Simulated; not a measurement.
# CsB: from a guess to a relaxed structure

Aim: relax a trial structure of CsB and see where it ends.

Method: DFT PBE, scalar-relativistic, plane waves, PAW.

## Step 1: The system as given

The structure is hexagonal, space group P-6m2 (No. 187). Conventional cell: a = 5.146 Å, b = 5.146 Å, c = 5.660 Å, α = 90.00°, β = 90.00°, γ = 120.00°. Cs (site symmetry -6m2) is surrounded by 6 B at 4.10 Å. B (site symmetry -6m2) has 6 Cs at 4.10 Å as nearest neighbours.

Coordinates:

```xyz
2
Lattice="5.1457 0.0000 0.0000 -2.5729 4.4563 0.0000 0.0000 0.0000 5.6603" Properties=species:S:1:pos:R:3 pbc="T T T"
Cs    0.0000    2.9709    2.8301
B     0.0000    0.0000    0.0000
```

Recipe of the guess: close-packed layers stacked AB|A (P-6m2, No. 187). Its size is a rough estimate.

## Step 2: A first look at the guess

The input, input.yaml:

```yaml
crystal:
  lattice:
    - [5.14572358, 0.0, 0.0]
    - [-2.57286179, 4.45632734, 0.0]
    - [0.0, 0.0, 5.66029594]
  atoms:
    - { symbol: Cs, position: [0.33333333, 0.66666667, 0.5] }
    - { symbol: B, position: [0.0, 0.0, 0.0] }
basis:
  ecutwfc: 420
kpoints:
  mp_grid: { grid: [6, 6, 4] }
hamiltonian:
  xc: pbe
scf:
  occupations: { method: gaussian, width: 0.1 }
  lower_state_search: "off"
output:
  forces: true
  stress: true
  eigenvalues: true
```

On the command line:

```console
> dft run input.yaml --threads 1 --pin off --max-ram 2048MiB --backend cpu --events-out ev --progress --plain --runs-dir out
```

What it wrote, shortened:

```text
[...]
SCF converged after 7 iterations
Free energy (F): -5821.927639 eV
[...]
E sigma→0 (E₀):  -5821.918234 eV
Entropy (-TS):   -0.018810 eV (-9.405 meV/atom)
Fermi energy:    1.367617 eV
[...]
--- Forces (eV/Å), atoms counted from 1 ---
  atom   1  Cs     0.00000000     0.00000000    -0.00000000
  atom   2  B      0.00000000    -0.00000000    -0.00000000
[...]
--- Stress (GPa, compression-positive) ---
       -1.272364       0.000000       0.000000
        0.000000      -1.272364      -0.000000
        0.000000      -0.000000      -2.473761
  P = ⅓ Tr σ = -1.6728 GPa (-16.728 kbar)
--- Band table (eV; the first three rows and the last of 21) ---
  k-point 0: bands = ["-21.4468", "-8.1904", "-8.1904", "-8.1867", "-4.0718", "1.7991", "2.1279", "2.1279", "2.5936", "4.3250"]
[...]
```

It took 3.2 s on 1 thread of Arm Neoverse V1, shared host; peak memory 0.35 GiB.

Read-out: pressure -1.7 GPa, largest force 0.00 eV/Å, gap on this mesh none (metal). The relaxation goes to the converged mesh at once.

## Step 3: Relaxation on the finer mesh

Edit input.yaml of step 2 so:

```diff
@@ -11,3 +11,3 @@
 kpoints:
-  mp_grid: { grid: [6, 6, 4] }
+  mp_grid: { grid: [12, 12, 10] }
 hamiltonian:
@@ -16,3 +16,2 @@
   occupations: { method: gaussian, width: 0.1 }
-  lower_state_search: "off"
 output:
@@ -21 +20,10 @@
   eigenvalues: true
+  write_density: true
+  write_potential: true
+  elf: true
+  volumetric_format: npy
+relax:
+  adjacent_minimum: "off"
+  f_tol: 0.01
+  max_steps: 80
+  cell: { stress_tol: 0.05 }
```

On the command line:

```console
> dft run input.yaml --threads 1 --pin off --max-ram 2048MiB --backend cpu --events-out ev --progress --plain --runs-dir out
```

What it wrote:

```text
Warning: RAYON_NUM_THREADS=1 ignored (pool sized by the plan → 1); use --threads N
Engine: dft, aarch64-unknown-linux-gnu
Pseudopotentials: kind: paw
Pseudopotential: Cs, paw, valence charge 9, recommended cutoff 420 eV (normal), Cs.paw
Pseudopotential: B, paw, valence charge 3, recommended cutoff 420 eV (normal), B.paw
Functional definition: PBE
  parameter kappa = 0.804
  parameter beta = 0.06672455060314922
  exchange = pbe_x(kappa = kappa, mu = beta*pi^2/3)
  correlation = pbe_c(beta = beta)
Crystal: 2 atoms, lattice volume = 129.796 Å³
Basis set: ecut = 420 eV, 2569 PW (Γ), exchange–correlation on 72×72×80 points (8 copies of the dense FFT grid, shifted against one another)
Bands: 10, of which v1, the nominal top of the filled ones, is band 6 counted from 1 (5 counted from 0)
Symmetry: 12 space group operations
Space group: P-6m2 (ITA 187), of the structure as read, at distance tolerance 5.1e-5 Å
k-points: 114 of 1440 (time reversal used)
Non-local potential: Cs, projectors of the file, l = 0: 3, l = 1: 2, l = 2: 2, l = 3: 2
Non-local potential: B, projectors of the file, l = 0: 2, l = 1: 2, l = 2: 1
PAW form: soft (Blöchl's): semilocal exchange-correlation on the pseudo side does not see the compensation charge
PAW one-centre angular grid: Cs, 194 points (default); XC on 64 Gauss nodes
PAW one-centre angular grid: B, 110 points (default); XC on 64 Gauss nodes
Initial density: superposition of atomic densities (neutral atoms: chi_scale 0, normalization atom), corrected by the library's trained network
Initial wavefunctions: pseudopotential atomic-orbital guess
Functional: x = pbe(κ = 0.804, μ = 0.2195149727645171), c = pbe(β = 0.06672455060314922)
SCF iter   1: F=—  HF=-5821.923922 eV  |F-HF|=—  |Δ(HF+E_count)|=         —  Δρ=3.65e-3  dr2=1.92e-2  ethr=1.77e-3  ⟨swp⟩=6.7  Hψ=8834  notcnv=0
preconditioner: auto → Kerker (q_TF=auto, 1.835 Å⁻¹)  [metal: Δε(μ)=0.011 eV  Ē_g=8.611 eV  σ=0.100 eV  W_gap=0.06  n_scr=20 (ndim 8)  ℏωp=10.3 eV  f_vac=0.009  D(μ)=3.87/eV (n_scr^D=22)]
SCF iter   2: F=—  HF=-5821.924011 eV  |F-HF|=—  |Δ(HF+E_count)|=   8.90e-5  Δρ=1.66e-3  dr2=5.08e-3  ethr=1.60e-4  ⟨swp⟩=1.0  Hψ=2052  notcnv=0
SCF iter   3: F=—  HF=-5821.924140 eV  |F-HF|=—  |Δ(HF+E_count)|=   1.29e-4  Δρ=3.18e-4  dr2=2.57e-4  ethr=4.23e-5  ⟨swp⟩=1.9  Hψ=1249  notcnv=0
SCF iter   4: F=—  HF=-5821.924214 eV  |F-HF|=—  |Δ(HF+E_count)|=   7.43e-5  Δρ=1.49e-4  dr2=7.54e-5  ethr=2.14e-6  ⟨swp⟩=2.0  Hψ=1453  notcnv=0
SCF iter   5: F=—  HF=-5821.924274 eV  |F-HF|=—  |Δ(HF+E_count)|=   6.04e-5  Δρ=5.41e-5  dr2=1.06e-5  ethr=6.28e-7  ⟨swp⟩=2.5  Hψ=1571  notcnv=0
SCF iter   6: F=—  HF=-5821.924283 eV  |F-HF|=—  |Δ(HF+E_count)|=   8.84e-6  Δρ=1.62e-5  dr2=7.43e-7  ethr=8.83e-8  ⟨swp⟩=2.1  Hψ=1472  notcnv=0
SCF iter   7: F=-5821.924285 eV  HF=-5821.924284 eV  |F-HF|=6.73e-8  |Δ(HF+E_count)|=   1.47e-6  Δρ=4.59e-6  dr2=6.53e-8  ethr=8.33e-10  ⟨swp⟩=11.7  Hψ=8909  notcnv=0
SCF 1 converged in 7 iterations: F = -5821.924285 eV  dr2 = 6.53e-8
relax step   1: F+E_penalty+E_count = -5821.92428451 eV  Δ(F+E_penalty+E_count) = +0.000e0 eV  max|allowed force component| = 3.831e-17 eV/Å  Δτ_max = 0.0000 Å  P = -1.674 GPa  Ω = 129.796 Å³  (7 SCF iters, dr2 threshold 1.00e-7 eV, accepted)
Crystal: 2 atoms, lattice volume = 118.897 Å³
Basis set: ecut = 420 eV, 2315 PW (Γ), exchange–correlation on 72×72×80 points (8 copies of the dense FFT grid, shifted against one another)
Initial density: handed on by an earlier stage of this run
Initial wavefunctions: those handed on with the density
iter 1 solved again at ethr=7.48e-6 eV; its pass at ethr=3.10e-3 eV (dr2=8.97e-4 eV) is discarded
SCF iter   1: F=—  HF=-5822.058263 eV  |F-HF|=—  |Δ(HF+E_count)|=         —  Δρ=6.57e-4  dr2=8.85e-4  ethr=7.48e-6  ⟨swp⟩=2.4  Hψ=10918  notcnv=0
preconditioner: auto → Kerker (q_TF=auto, 1.862 Å⁻¹)  [metal: Δε(μ)=0.015 eV  Ē_g=8.647 eV  σ=0.100 eV  W_gap=0.08  n_scr=20 (ndim 8)  ℏωp=10.8 eV  f_vac=0.000  D(μ)=3.61/eV (n_scr^D=22)]
SCF iter   2: F=—  HF=-5822.058308 eV  |F-HF|=—  |Δ(HF+E_count)|=   4.47e-5  Δρ=3.44e-4  dr2=2.57e-4  ethr=7.38e-6  ⟨swp⟩=1.8  Hψ=1240  notcnv=0
SCF iter   3: F=—  HF=-5822.058398 eV  |F-HF|=—  |Δ(HF+E_count)|=   8.99e-5  Δρ=9.31e-5  dr2=3.19e-5  ethr=2.15e-6  ⟨swp⟩=1.9  Hψ=1314  notcnv=0
SCF iter   4: F=—  HF=-5822.058427 eV  |F-HF|=—  |Δ(HF+E_count)|=   2.93e-5  Δρ=2.99e-5  dr2=3.72e-6  ethr=2.66e-7  ⟨swp⟩=2.8  Hψ=1756  notcnv=0
SCF iter   5: F=—  HF=-5822.058429 eV  |F-HF|=—  |Δ(HF+E_count)|=   2.41e-6  Δρ=1.04e-5  dr2=3.29e-7  ethr=3.10e-8  ⟨swp⟩=2.9  Hψ=1773  notcnv=0
SCF iter   6: F=-5822.058430 eV  HF=-5822.058430 eV  |F-HF|=4.64e-8  |Δ(HF+E_count)|=   3.32e-7  Δρ=3.58e-6  dr2=3.77e-8  ethr=1.67e-9  ⟨swp⟩=10.9  Hψ=7973  notcnv=0
SCF 2 converged in 6 iterations: F = -5822.058430 eV  dr2 = 3.77e-8
relax step   2: F+E_penalty+E_count = -5822.05842966 eV  Δ(F+E_penalty+E_count) = -1.341e-1 eV  max|allowed force component| = 2.718e-17 eV/Å  Δτ_max = 0.0000 Å  P = -1.681 GPa  Ω = 118.897 Å³  energy of the carried Pulay correction = +6.976e-4 eV  (6 SCF iters, dr2 threshold 2.00e-7 eV, accepted)
Crystal: 2 atoms, lattice volume = 107.638 Å³
Basis set: ecut = 420 eV, 2111 PW (Γ), exchange–correlation on 72×72×80 points (8 copies of the dense FFT grid, shifted against one another)
iter 1 solved again at ethr=5.15e-6 eV; its pass at ethr=3.10e-3 eV (dr2=6.18e-4 eV) is discarded
SCF iter   1: F=—  HF=-5822.188449 eV  |F-HF|=—  |Δ(HF+E_count)|=         —  Δρ=6.59e-4  dr2=6.17e-4  ethr=5.15e-6  ⟨swp⟩=2.1  Hψ=10814  notcnv=0
preconditioner: auto → none  [metal: Δε(μ)=0.006 eV  Ē_g=8.665 eV  σ=0.100 eV  W_gap=0.03  n_scr=8 (ndim 8)  ℏωp=11.3 eV  f_vac=0.000  D(μ)=3.33/eV (n_scr^D=20)]
SCF iter   2: F=—  HF=-5822.188625 eV  |F-HF|=—  |Δ(HF+E_count)|=   1.76e-4  Δρ=3.07e-4  dr2=9.66e-5  ethr=5.14e-6  ⟨swp⟩=1.9  Hψ=1337  notcnv=0
SCF iter   3: F=—  HF=-5822.188724 eV  |F-HF|=—  |Δ(HF+E_count)|=   9.94e-5  Δρ=1.29e-4  dr2=1.96e-5  ethr=8.05e-7  ⟨swp⟩=2.2  Hψ=1511  notcnv=0
SCF iter   4: F=—  HF=-5822.188766 eV  |F-HF|=—  |Δ(HF+E_count)|=   4.11e-5  Δρ=1.61e-5  dr2=5.55e-7  ethr=1.63e-7  ⟨swp⟩=2.2  Hψ=1732  notcnv=0
SCF iter   5: F=-5822.188766 eV  HF=-5822.188766 eV  |F-HF|=3.53e-8  |Δ(HF+E_count)|=   6.78e-7  Δρ=5.11e-6  dr2=3.82e-8  ethr=1.67e-9  ⟨swp⟩=11.3  Hψ=8851  notcnv=0
SCF 3 converged in 5 iterations: F = -5822.188766 eV  dr2 = 3.82e-8
relax step   3: F+E_penalty+E_count = -5822.18876628 eV  Δ(F+E_penalty+E_count) = -1.303e-1 eV  max|allowed force component| = 8.674e-18 eV/Å  Δτ_max = 0.0000 Å  P = -1.606 GPa  Ω = 107.638 Å³  energy of the carried Pulay correction = +1.482e-3 eV  (5 SCF iters, dr2 threshold 2.00e-7 eV, accepted)
[... 10 lines left out ...]
relax step   4: F+E_penalty+E_count = -5822.30478232 eV  Δ(F+E_penalty+E_count) = -1.160e-1 eV  max|allowed force component| = 3.065e-17 eV/Å  Δτ_max = 0.0000 Å  P = -1.376 GPa  Ω = 96.445 Å³  energy of the carried Pulay correction = +2.338e-3 eV  (5 SCF iters, dr2 threshold 2.00e-7 eV, accepted)
[... 10 lines left out ...]
relax step   5: F+E_penalty+E_count = -5822.40395074 eV  Δ(F+E_penalty+E_count) = -9.917e-2 eV  max|allowed force component| = 2.284e-17 eV/Å  Δτ_max = 0.0000 Å  P = -0.628 GPa  Ω = 81.727 Å³  energy of the carried Pulay correction = +3.591e-3 eV  (5 SCF iters, dr2 threshold 2.00e-7 eV, accepted)
[... 10 lines left out ...]
relax step   6: F+E_penalty+E_count = -5822.41561660 eV  Δ(F+E_penalty+E_count) = -1.167e-2 eV  max|allowed force component| = 2.494e-17 eV/Å  Δτ_max = 0.0000 Å  P = +0.400 GPa  Ω = 72.652 Å³  energy of the carried Pulay correction = +4.455e-3 eV  (5 SCF iters, dr2 threshold 2.00e-7 eV, accepted)
[... 10 lines left out ...]
relax step   7: F+E_penalty+E_count = -5822.42031422 eV  Δ(F+E_penalty+E_count) = -4.698e-3 eV  max|allowed force component| = 4.019e-17 eV/Å  Δτ_max = 0.0000 Å  P = +0.109 GPa  Ω = 75.126 Å³  energy of the carried Pulay correction = +4.218e-3 eV  (5 SCF iters, dr2 threshold 2.00e-7 eV, accepted)
[... 9 lines left out ...]
relax step   8: F+E_penalty+E_count = -5822.42100861 eV  Δ(F+E_penalty+E_count) = -6.944e-4 eV  max|allowed force component| = 6.708e-17 eV/Å  Δτ_max = 0.0000 Å  P = +0.056 GPa  Ω = 75.823 Å³  energy of the carried Pulay correction = +4.155e-3 eV  (5 SCF iters, dr2 threshold 5.38e-8 eV, accepted)
[... 8 lines left out ...]
relax step   9: F+E_penalty+E_count = -5822.42107069 eV  Δ(F+E_penalty+E_count) = -6.208e-5 eV  max|allowed force component| = 4.192e-17 eV/Å  Δτ_max = 0.0000 Å  P = +0.008 GPa  Ω = 76.263 Å³  energy of the carried Pulay correction = +4.114e-3 eV  (4 SCF iters, dr2 threshold 9.50e-9 eV, accepted)
Basis set: ecut = 420 eV, 1485 PW (Γ), exchange–correlation on 64×64×60 points (8 copies of the dense FFT grid, shifted against one another)
Initial wavefunctions: pseudopotential atomic-orbital guess (no wavefunctions were taken with the density)
iter 1 solved again at ethr=3.33e-7 eV; its pass at ethr=3.10e-3 eV (dr2=3.99e-5 eV) is discarded
SCF iter   1: F=—  HF=-5822.420078 eV  |F-HF|=—  |Δ(HF+E_count)|=         —  Δρ=8.64e-5  dr2=5.77e-7  ethr=3.33e-7  ⟨swp⟩=3.3  Hψ=11501  notcnv=0
preconditioner: auto → none  [metal: Δε(μ)=0.003 eV  Ē_g=8.873 eV  σ=0.100 eV  W_gap=0.02  n_scr=8 (ndim 8)  ℏωp=13.4 eV  f_vac=0.000  D(μ)=2.23/eV (n_scr^D=20)]
SCF iter   2: F=—  HF=-5822.420090 eV  |F-HF|=—  |Δ(HF+E_count)|=   1.19e-5  Δρ=4.44e-5  dr2=1.59e-7  ethr=4.81e-9  ⟨swp⟩=2.3  Hψ=1778  notcnv=0
SCF iter   3: F=—  HF=-5822.420093 eV  |F-HF|=—  |Δ(HF+E_count)|=   2.98e-6  Δρ=7.25e-6  dr2=2.10e-8  ethr=1.32e-9  ⟨swp⟩=2.0  Hψ=1723  notcnv=0
SCF iter   4: F=—  HF=-5822.420093 eV  |F-HF|=—  |Δ(HF+E_count)|=   6.95e-8  Δρ=7.25e-7  dr2=1.48e-10  ethr=1.75e-10  ⟨swp⟩=2.9  Hψ=1861  notcnv=0
SCF iter   5: F=-5822.420093 eV  HF=-5822.420093 eV  |F-HF|=1.91e-11  |Δ(HF+E_count)|=  4.30e-10  Δρ=1.30e-7  dr2=5.87e-12  ethr=1.00e-12  ⟨swp⟩=6.4  Hψ=5251  notcnv=0
SCF 10 converged in 5 iterations: F = -5822.420093 eV  dr2 = 5.87e-12
relax step  10: F+E_penalty+E_count = -5822.42009330 eV  Δ(F+E_penalty+E_count) = +9.774e-4 eV  max|allowed force component| = 4.077e-17 eV/Å  Δτ_max = 0.0000 Å  P = -0.007 GPa  Ω = 76.263 Å³  stress off target by 1.46e-2 GPa  SCF on the basis re-selected at this cell (its energy is not comparable with the rows above)  (5 SCF iters)
basis re-selected at this cell: Δ(F+E_penalty+E_count) = +9.774e-4 eV, ΔP = -0.015 GPa vs the last step (what re-selecting the basis moved, of the pressure what is left beyond the Pulay correction that the steps carried, after the strain that the cell walked since its last selection, with what the two solves' SCF thresholds leave and, on support functions, any second-order correction that the steps lacked; it is no measure of the basis error at this ecutwfc). The dense FFT grid was sized anew with the basis: this SCF ran on 32×32×30 points, the steps before it on 36×36×40, so part of this shift can come from that change (see relax.cell in the input reference). This SCF's stress stands 1.46e-2 GPa from its target on what of the cell is left free (relax.cell.stress_tol is 5.00e-2 GPa) and its largest allowed force component is 4.08e-17 eV/Å (relax.f_tol is 1.00e-2 eV/Å): within both
SCF converged after 5 iterations
Free energy (F): -5822.420093 eV
Harris-Foulkes:  -5822.420093 eV  (|F-HF|=1.91e-11)
Internal energy: -5822.408948 eV  (E = F + TS)
E sigma→0 (E₀):  -5822.414521 eV
Entropy (-TS):   -0.011145 eV (-5.573 meV/atom)
Fermi energy:    4.028747 eV
--- Per-component energies (eV) ---
  E_band       = -59.672901
  E_kinetic    = 177.245033
  E_local      = -293.611272  (includes V_loc(G=0)·N_el)
  E_nonlocal   = 46.234625
  E_hartree    = 95.815324
  E_xc         = -201.365262
  E_vxc        = -157.894924  (∫ρ·V_xc dr)
  E_paw        = -5145.139712  (= ΣΔE_a)
  E_vpaw       = -23.276997  (= ΣTr[D̂ρ^β])
  E_aug_tail   = -0.000002  (compensation charges beyond the density's cutoff)
  E_ewald      = -501.587682
  E_smearing   = -0.011145  (= −TS)
  E_closure    = 0.000000  (closes the sum)
  Σ components = -5822.420093   (vs F -5822.420093, Δ=0.00e0)
--- Forces (eV/Å), atoms counted from 1 ---
  atom   1  Cs     0.00000000    -0.00000000     0.00000000
  atom   2  B      0.00000000    -0.00000000     0.00000000
  max |Σ_I F_I| component: 1.04e-16 eV/Å
--- Stress (GPa, compression-positive) ---
       -0.002860       0.000000      -0.000000
        0.000000      -0.002860      -0.000000
       -0.000000      -0.000000      -0.014558
  P = ⅓ Tr σ = -0.0068 GPa (-0.068 kbar)
--- Band table (eV; the first three rows and the last of 114) ---
  k-point 0: bands = ["-17.9468", "-4.5655", "-4.5574", "-4.5574", "-1.7934", "4.7037", "4.7037", "5.2568", "6.5723", "7.7336"]
  k-point 1: bands = ["-17.9420", "-4.6822", "-4.5496", "-4.5496", "-1.6615", "4.7195", "4.7195", "4.9188", "6.9062", "7.8856"]
  k-point 2: bands = ["-17.9294", "-4.9508", "-4.5292", "-4.5292", "-1.3430", "4.2880", "4.7585", "4.7585", "7.5708", "8.3068"]
  k-point 113: bands = ["-17.8383", "-5.1038", "-4.9660", "-4.8771", "-1.2520", "3.2397", "4.1486", "5.0118", "8.3416", "10.4174"]
--- Relaxed structure (9 steps of the walk, 9 accepted, 1 SCFs on fresh bases) ---
  F+E_penalty+E_count = -5822.42009330 eV   max|allowed force component| = 4.077e-17 eV/Å   (the final SCF, on the basis selected at the relaxed cell)
  cell:  # Å, volume = 76.2633 Å³
    - [4.526723553858468, -3.4361404026995755e-17, 3.4377997620522015e-17]
    - [-2.263361776929234, 3.9202575935508097, -1.7188998810261002e-17]
    - [3.7815797400741567e-17, 9.024963849961556e-33, 4.297509435371124]
  atoms:
    - { symbol: Cs, position: [0.3333333333333333, 0.6666666666666666, 0.5] }
    - { symbol: B, position: [-1.8503717008154225e-17, -9.251858607474689e-18, 2.8637920237893486e-34] }
```

Run time: 3.1 min. Hardware: 1 thread of Arm Neoverse V1, shared host; peak memory 0.53 GiB.

Step by step:

```
step  energy from step 1 (eV/cell)  largest force component (eV/Å)  pressure (GPa)  volume (Å³)
   1                        0.0000                          0.0000           -1.67       129.80
   2                       -0.1341                          0.0000           -1.68       118.90
   3                       -0.2645                          0.0000           -1.61       107.64
   4                       -0.3805                          0.0000           -1.38        96.45
   5                       -0.4797                          0.0000           -0.63        81.73
   6                       -0.4913                          0.0000            0.40        72.65
   7                       -0.4960                          0.0000            0.11        75.13
   8                       -0.4967                          0.0000            0.06        75.82
   9                       -0.4968                          0.0000            0.01        76.26
  10                       -0.4958                          0.0000           -0.01        76.26
```

Step 1 is the start. Step 10 repeats the geometry before it on a plane-wave basis chosen anew for that cell, so its energy need not be comparable with the rows above.

|  | before | after | change |
| --- | --- | --- | --- |
| a (Å) | 5.146 | 4.527 | -12.0 % |
| b (Å) | 5.146 | 4.527 | -12.0 % |
| c (Å) | 5.660 | 4.298 | -24.1 % |
| volume (Å³/atom) | 64.90 | 38.13 | -41.2 % |
| shortest distance (Å) | 4.103 | 3.383 | -17.5 % |
| space group (0.01 Å) | P-6m2 | P-6m2 | same |

Forces and stress were held to the start's 12 operations: a distortion of lower symmetry was not tested.

Density in a lattice plane of the grid's cell (edges 4.53 and 4.30 Å, at 0.667 of the third edge), which holds Cs.

Ten even steps from ' ' (0.02 e/Å³) to '@' (1.09 e/Å³):
```
                                                
                                                
            ..........                          
        ..::::------::::..                      
    ....--==****##**++==--....                  
    ..--++##@@@@@@@@@@##++--::..                
  ..--++%%@@@@%%##%%@@@@%%++--..                
  ..--##@@@@##==::==##@@@@##==::                
  ::==##@@@@++..  ..++@@@@##==::                
  ..--##@@@@##==::==##@@@@##==::                
  ..--++%%@@@@%%##%%@@@@%%++--..                
    ..--++##@@@@@@@@@@##++--::..                
    ....--==****##**++==--....                  
        ..::::------::::..                      
            ..........                          
                                                
                                                
                                                
```
Columns run along the first of these edges and rows up along the second, over one cell in 24 and 18 even steps from the bottom left corner. Atoms in the plane (fractional): Cs at (0.33, 0.50).

ELF in the same plane.

Values, 12 rows by 12 columns:
```
0.34 0.11 0.05 0.06 0.08 0.06 0.05 0.11 0.33 0.61 0.69 0.61
0.15 0.08 0.20 0.42 0.51 0.42 0.21 0.08 0.14 0.38 0.52 0.38
0.08 0.25 0.64 0.82 0.85 0.82 0.64 0.26 0.08 0.14 0.25 0.15
0.15 0.61 0.86 0.86 0.81 0.86 0.86 0.61 0.16 0.06 0.08 0.06
0.32 0.80 0.87 0.54 0.21 0.55 0.87 0.80 0.34 0.05 0.03 0.05
0.42 0.84 0.85 0.23 0.01 0.24 0.83 0.84 0.43 0.06 0.02 0.06
0.32 0.80 0.87 0.54 0.21 0.55 0.87 0.80 0.34 0.05 0.03 0.05
0.15 0.61 0.86 0.86 0.81 0.86 0.86 0.61 0.16 0.06 0.08 0.06
0.08 0.25 0.64 0.82 0.85 0.82 0.64 0.26 0.08 0.14 0.25 0.15
0.15 0.08 0.20 0.42 0.51 0.42 0.21 0.08 0.14 0.38 0.52 0.38
0.34 0.11 0.05 0.06 0.08 0.06 0.05 0.11 0.33 0.61 0.69 0.61
0.46 0.17 0.05 0.03 0.02 0.03 0.05 0.17 0.45 0.68 0.74 0.67
```
Columns run along the first of these edges and rows up along the second, over one cell in 12 and 12 even steps from the bottom left corner. Atoms in the plane (fractional): Cs at (0.33, 0.50).

Both are smooth fields of the valence electrons: close to the nuclei they are not physical.

The highest ELF values outside the cores: 0.89 in the shell around B, 0.9 Å from B.

(Continued in part 2 of 2.)
